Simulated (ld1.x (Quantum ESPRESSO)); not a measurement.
# Au: generating and testing a PAW potential, part 2 of 2

Aim: build the potential from the settings below, then test how well it stands in for the atom: other configurations, scattering, ghost states and the plane-wave cutoff that it needs.

ld1.x (Quantum ESPRESSO) 7.5; LDA (PZ), scalar-relativistic. Step numbers count through all parts.

## (3) Testing the new file in other configurations

File Au.test.in:

```
 &input
   title='Au', zed=79., rel=1, dft='PZ', iswitch=2,
   config='[Xe] 4f14 5d10 6s0 6p0'
 /
 &test
   file_pseudo='Au.UPF', nconf=10,
   configts(1)='5d10 6s0 6p0',
   configts(2)='5d10 6s1 6p0',
   configts(3)='5d9 6s0 6p0',
   configts(4)='5d8 6s0 6p0',
   configts(5)='5d7 6s0 6p0',
   configts(6)='5d9 6s1 6p0',
   configts(7)='5d10 6s0 6p1',
   configts(8)='5d9 6s1 6p1',
   configts(9)='5d10 6s1 6p0', lsdts(9)=1,
   configts(10)='5d9 6s0 6p0', lsdts(10)=1
 /
```

Command:

```console
ld1.x < Au.test.in > Au.test.out
```

Au.test.out, the pseudopotential blocks, each with the warnings that came before it:

```text
     ---------------------- Testing the pseudopotential ----------------------

     Au
     scalar relativistic calculation

     atomic number is 79.00   valence charge is 11.00
     dft =SLA  PZ   NOGX NOGC   lsd =0 sic =0 latt =0  beta=0.20 tr2=1.0E-14
     mesh =1279 r(mesh) = 100.03820 xmin = -7.00 dx = 0.01250

     n l     nl             e AE (Ry)        e PS (Ry)    De AE-PS (Ry)
     3 2     5D   1(10.00)       -1.14806       -1.14806        0.00000
     1 0     6S   1( 0.00)       -0.99979       -0.99979        0.00000
     2 1     6P   1( 0.00)       -0.50634       -0.50634        0.00000

     eps = 2.0E-15  iter =  3

     Etot =  -38002.022189 Ry,  -19001.011095 Ha, -517043.851962 eV
     Etotps =  -753.216218 Ry,    -376.608109 Ha,  -10248.028714 eV

     Ekin =     162.007171 Ry,      81.003585 Ha,    2204.219849 eV
     Encl =    -269.714032 Ry,    -134.857016 Ha,   -3669.646354 eV
     Ehrt =      57.679936 Ry,      28.839968 Ha,     784.775513 eV
     Ecxc =    -703.189292 Ry,    -351.594646 Ha,   -9567.377721 eV

     ---------------------- End of pseudopotential test ----------------------

     ---------------------- Testing the pseudopotential ----------------------

     Au
     [...]
     n l     nl             e AE (Ry)        e PS (Ry)    De AE-PS (Ry)
     3 2     5D   1(10.00)       -0.52309       -0.52415        0.00106
     1 0     6S   1( 1.00)       -0.44762       -0.44496       -0.00266
     2 1     6P   1( 0.00)       -0.06516       -0.06500       -0.00016

     eps = 7.1E-15  iter = 15

     Etot =  -38002.740594 Ry,  -19001.370297 Ha, -517053.626358 eV
     Etotps =  -753.933685 Ry,    -376.966843 Ha,  -10257.790357 eV
     dEtot_ae =      -0.718405 Ry
     dEtot_ps =      -0.717468 Ry,   Delta E=      -0.000937 Ry

     [...]
     ---------------------- End of pseudopotential test ----------------------

     Warning: n=2, l=1 expected 0 nodes, found 1
     ---------------------- Testing the pseudopotential ----------------------

     Au
     [...]
     n l     nl             e AE (Ry)        e PS (Ry)    De AE-PS (Ry)
     3 2     5D   1( 9.00)       -2.03052       -2.03641        0.00589  !
     1 0     6S   1( 0.00)       -1.70315       -1.70344        0.00029
     2 1     6P   1( 0.00)       -1.08926       -1.08926        0.00000

     eps = 3.2E-17  iter =  7

     Etot =  -38000.441906 Ry,  -19000.220953 Ha, -517022.351110 eV
     Etotps =  -751.633366 Ry,    -375.816683 Ha,  -10226.492921 eV
     dEtot_ae =       1.580283 Ry
     dEtot_ps =       1.582852 Ry,   Delta E=      -0.002568 Ry

     [...]
     ---------------------- End of pseudopotential test ----------------------

     ---------------------- Testing the pseudopotential ----------------------

     Au
     [...]
     n l     nl             e AE (Ry)        e PS (Ry)    De AE-PS (Ry)
     3 2     5D   1( 8.00)       -3.00733       -3.02782        0.02049  !
     1 0     6S   1( 0.00)       -2.47646       -2.47761        0.00115
     2 1     6P   1( 0.00)       -1.75223       -1.75223        0.00000

     eps = 2.7E-15  iter = 10

     Etot =  -37997.930679 Ry,  -18998.965339 Ha, -516988.184126 eV
     Etotps =  -749.109180 Ry,    -374.554590 Ha,  -10192.149622 eV
     dEtot_ae =       4.091510 Ry
     dEtot_ps =       4.107038 Ry,   Delta E=      -0.015527 Ry

     [...]
     ---------------------- End of pseudopotential test ----------------------

     ---------------------- Testing the pseudopotential ----------------------

     Au
     [...]
     n l     nl             e AE (Ry)        e PS (Ry)    De AE-PS (Ry)
     3 2     5D   1( 7.00)       -4.06235       -4.10815        0.04580  !
     1 0     6S   1( 0.00)       -3.30844       -3.30964        0.00121
     2 1     6P   1( 0.00)       -2.48037       -2.40671       -0.07366  !

     eps = 4.7E-18  iter =  7

     Etot =  -37994.402857 Ry,  -18997.201428 Ha, -516940.185657 eV
     Etotps =  -745.548164 Ry,    -372.774082 Ha,  -10143.699526 eV
     dEtot_ae =       7.619333 Ry
     dEtot_ps =       7.668054 Ry,   Delta E=      -0.048721 Ry

     [...]
     ---------------------- End of pseudopotential test ----------------------

     ---------------------- Testing the pseudopotential ----------------------

     Au
     [...]
     n l     nl             e AE (Ry)        e PS (Ry)    De AE-PS (Ry)
     3 2     5D   1( 9.00)       -1.31792       -1.32453        0.00661  !
     1 0     6S   1( 1.00)       -1.08260       -1.07805       -0.00455
     2 1     6P   1( 0.00)       -0.55912       -0.55912        0.00000

     eps = 5.6E-15  iter = 11

     Etot =  -38001.831099 Ry,  -19000.915549 Ha, -517041.252042 eV
     Etotps =  -753.020883 Ry,    -376.510442 Ha,  -10245.371054 eV
     dEtot_ae =       0.191091 Ry
     dEtot_ps =       0.195334 Ry,   Delta E=      -0.004244 Ry

     [...]
     ---------------------- End of pseudopotential test ----------------------

     ---------------------- Testing the pseudopotential ----------------------

     Au
     [...]
     n l     nl             e AE (Ry)        e PS (Ry)    De AE-PS (Ry)
     3 2     5D   1(10.00)       -0.67520       -0.67585        0.00065
     1 0     6S   1( 0.00)       -0.56243       -0.56224       -0.00019
     2 1     6P   1( 1.00)       -0.14804       -0.14809        0.00006

     eps = 1.5E-16  iter =  9

     Etot =  -38002.343813 Ry,  -19001.171907 Ha, -517048.227878 eV
     Etotps =  -753.538014 Ry,    -376.769007 Ha,  -10252.406977 eV
     dEtot_ae =      -0.321624 Ry
     dEtot_ps =      -0.321796 Ry,   Delta E=       0.000173 Ry

     [...]
     ---------------------- End of pseudopotential test ----------------------

     ---------------------- Testing the pseudopotential ----------------------

     Au
     [...]
     n l     nl             e AE (Ry)        e PS (Ry)    De AE-PS (Ry)
     3 2     5D   1( 9.00)       -0.81985       -0.82650        0.00665  !
     1 0     6S   1( 1.00)       -0.61980       -0.61527       -0.00453
     2 1     6P   1( 1.00)       -0.16832       -0.16790       -0.00041

     eps = 6.4E-15  iter = 12

     Etot =  -38002.188061 Ry,  -19001.094031 Ha, -517046.108761 eV
     Etotps =  -753.377377 Ry,    -376.688688 Ha,  -10250.221392 eV
     dEtot_ae =      -0.165872 Ry
     dEtot_ps =      -0.161159 Ry,   Delta E=      -0.004713 Ry

     [...]
     ---------------------- End of pseudopotential test ----------------------

     ---------------------- Testing the pseudopotential ----------------------

     Au
     [...]
     n l     nl             e AE (Ry)        e PS (Ry)    De AE-PS (Ry)
     3 2     5D   1( 5.00)       -0.52987       -0.53036        0.00049
     1 0     6S   1( 1.00)       -0.46498       -0.46345       -0.00153
     2 1     6P   1( 0.00)       -0.07670       -0.07655       -0.00015
     3 2     5D   2( 5.00)       -0.51228       -0.51308        0.00080
     1 0     6S   2( 0.00)       -0.42529       -0.42176       -0.00354
     2 1     6P   2( 0.00)       -0.04980       -0.04955       -0.00025

     eps = 9.7E-15  iter = 17

     Etot =  -38002.750419 Ry,  -19001.375209 Ha, -517053.760025 eV
     Etotps =  -753.944017 Ry,    -376.972009 Ha,  -10257.930928 eV
     dEtot_ae =      -0.728229 Ry
     dEtot_ps =      -0.727799 Ry,   Delta E=      -0.000430 Ry

     [...]
     ---------------------- End of pseudopotential test ----------------------

     ---------------------- Testing the pseudopotential ----------------------

     Au
     [...]
     n l     nl             e AE (Ry)        e PS (Ry)    De AE-PS (Ry)
     3 2     5D   1( 5.00)       -2.05044       -2.05617        0.00573  !
     1 0     6S   1( 0.00)       -1.71487       -1.71496        0.00009
     2 1     6P   1( 0.00)       -1.09631       -1.09631        0.00000
     3 2     5D   2( 4.00)       -2.00893       -2.01498        0.00606  !
     1 0     6S   2( 0.00)       -1.69042       -1.69092        0.00050
     2 1     6P   2( 0.00)       -1.08158       -1.08158        0.00000

     eps = 2.2E-15  iter =  9

     Etot =  -38000.452273 Ry,  -19000.226136 Ha, -517022.492159 eV
     Etotps =  -751.643661 Ry,    -375.821830 Ha,  -10226.632984 eV
     dEtot_ae =       1.569917 Ry
     dEtot_ps =       1.572557 Ry,   Delta E=      -0.002641 Ry

     [...]
     ---------------------- End of pseudopotential test ----------------------
```

Excitation and ionisation energies from 5d10 6s0 6p0, with the error of the potential. Spin-polarised rows fill open shells by Hund's rule and count from the unpolarised reference. A star marks tests that logged a warning.

| valence configuration | charge | ΔE all-electron (eV) | error AE − PS (meV) |
| --- | --- | --- | --- |
| 5d10 6s1 6p0 | 0 | -9.774 | -13 |
| 5d9 6s0 6p0 * | +2 | 21.501 | -35 |
| 5d8 6s0 6p0 | +3 | 55.668 | -211 |
| 5d7 6s0 6p0 | +4 | 103.666 | -663 |
| 5d9 6s1 6p0 | +1 | 2.600 | -58 |
| 5d10 6s0 6p1 | 0 | -4.376 | +2.4 |
| 5d9 6s1 6p1 | 0 | -2.257 | -64 |
| 5d10 6s1 6p0 (spin-polarised) | 0 | -9.908 | -5.9 |
| 5d9 6s0 6p0 (spin-polarised) | +2 | 21.360 | -36 |

## (4) Logarithmic derivatives

Taken from the files of the generation run. The phase is arctan(r·u′/u) with u = r·R, unwrapped, with energies in Ry. A pole is an energy at which the radial function vanishes at the test radius. The pseudo phase is shifted by a multiple of π to meet the all-electron one at the reference energy. Levels narrower than the energy grid can be missing from the poles. The last column is the largest difference on the grid between −1 and +1 Ry.

| channel | radius (bohr) | reference (Ry) | poles AE | poles PS | window around the reference with phases within 0.05 rad (Ry) | largest difference near zero (rad) |
| --- | --- | --- | --- | --- | --- | --- |
| s | 3.04 | -1.00 | -0.09 | -0.09 | the whole range | 0.000 |
| p | 3.04 | -0.51 | 1.19 | 0.98, 1.37 | below 1.0 | 0.017 |
| d | 3.04 | -1.15 | -1.01, 3.42 | -1.01, 3.36 | below 4.9 | 0.009 |

Phases (rad) along the scan:

| E (Ry) | p AE | p PS | s AE | s PS |
| --- | --- | --- | --- | --- |
| -3.00 | 1.342 | 1.341 | 1.313 | 1.361 |
| -2.52 | 1.310 | 1.308 | 1.260 | 1.266 |
| -2.04 | 1.260 | 1.258 | 1.155 | 1.158 |
| -1.56 | 1.172 | 1.170 | 0.829 | 0.831 |
| -1.08 | 0.969 | 0.967 | -0.701 | -0.701 |
| -0.60 | 0.227 | 0.226 | -1.394 | -1.394 |
| -0.12 | -1.018 | -1.020 | -1.563 | -1.563 |
| 0.36 | -1.378 | -1.385 | -1.652 | -1.652 |
| 0.84 | -1.512 | -1.529 | -1.724 | -1.724 |
| 1.32 | -1.588 | -4.699 | -1.810 | -1.810 |
| 1.80 | -1.647 | -4.780 | -1.951 | -1.951 |
| 2.28 | -1.704 | -4.842 | -2.308 | -2.303 |
| 2.76 | -1.777 | -4.916 | -3.441 | -3.427 |
| 3.24 | -1.898 | -5.038 | -4.224 | -4.221 |
| 3.72 | -2.193 | -5.335 | -4.455 | -4.456 |
| 4.20 | -3.261 | -6.392 | -4.557 | -4.560 |
| 4.68 | -4.191 | -7.323 | -4.615 | -4.620 |

## (5) Plane-wave convergence, by spherical Bessel functions

A separate test, outside the generator: the pseudo-atom's Hamiltonian at the reference potential is diagonalised in spherical Bessel functions j_l(qr) that vanish at 20 bohr, with q² up to the cutoff.

All-electron valence levels (Ry): 6s -0.9998, 6p -0.5063, 5d -1.1481. The lowest levels of each channel (Ry) by cutoff; the last column sums, over occupied levels, occupation times the distance from the level at 400 Ry. A positive value at high cutoff is not a bound level.

```
cutoff (Ry)     s #1     s #2     p #1     d #1     f #1  Σ f·Δε (mRy)
          8  -0.9998  -0.2310  -0.5038  -0.8523  -0.0470        2958.1
         10  -0.9998  -0.2316  -0.5057  -1.0816  -0.0470         665.2
         12  -1.0009  -0.9804  -0.5062  -1.1380  -0.0470         100.5
         15  -1.8121  -0.9998  -0.5063  -1.1470  -0.0470          10.6
         18  -2.5419  -0.9998  -0.5063  -1.1476  -0.0470           4.5
         21  -2.7840  -0.9998  -0.5063  -1.1478  -0.0470           2.9
         25  -2.9146  -0.9998  -0.5063  -1.1480  -0.0470           1.1
         30  -3.0046  -0.9998  -0.5063  -1.1480  -0.0470           0.4
         35  -3.0390  -0.9998  -0.5063  -1.1480  -0.0470           0.3
         40  -3.0511  -0.9998  -0.5063  -1.1481  -0.0470           0.1
        400  -3.0553  -0.9998  -0.5064  -1.1481  -0.0470           0.0
```

The sum stays within 10 mRy from 18 Ry and within 1 mRy from 30 Ry. The sum leaves out empty levels, which can need more. Ghost test: ghost state, bound below the all-electron valence or empty levels of the same l: s at -41.6 eV.

## (6) Outcome

This closing draws on all 2 parts.

| quantity | value |
| --- | --- |
| cutoffs for 10 and 1 mRy, occupied levels | 18 Ry and 30 Ry |
| bound ghosts | s at -41.57 eV |
| largest test error (AE − PS), unpolarised tests | -663 meV, for 5d7 6s0 6p0 |
| largest phase difference near zero energy, channels read | 0.017 rad |
| lowest eigenvalue of the overlap (Bessel basis) | 0.294 (s) |

What this shows: A bound ghost (s) makes it unfit for use: electrons can fall into a state that the atom doesn't have. By total energies transferability is poor: the largest error is 663 meV on 103.7 eV, for 5d7 6s0 6p0. That test lies far up in energy; among those under 40 eV, nearer to bonding, the largest error is 64 meV. By its cutoff, 18 Ry for the looser tolerance, it is soft on the atom at that tolerance. Near zero energy the phases of the channels with partial waves agree within 0.017 rad. All of this concerns the isolated atom, not yet a solid.

Cost: the run behind this needed 2.4 s of wall time on one thread (processor not recorded).
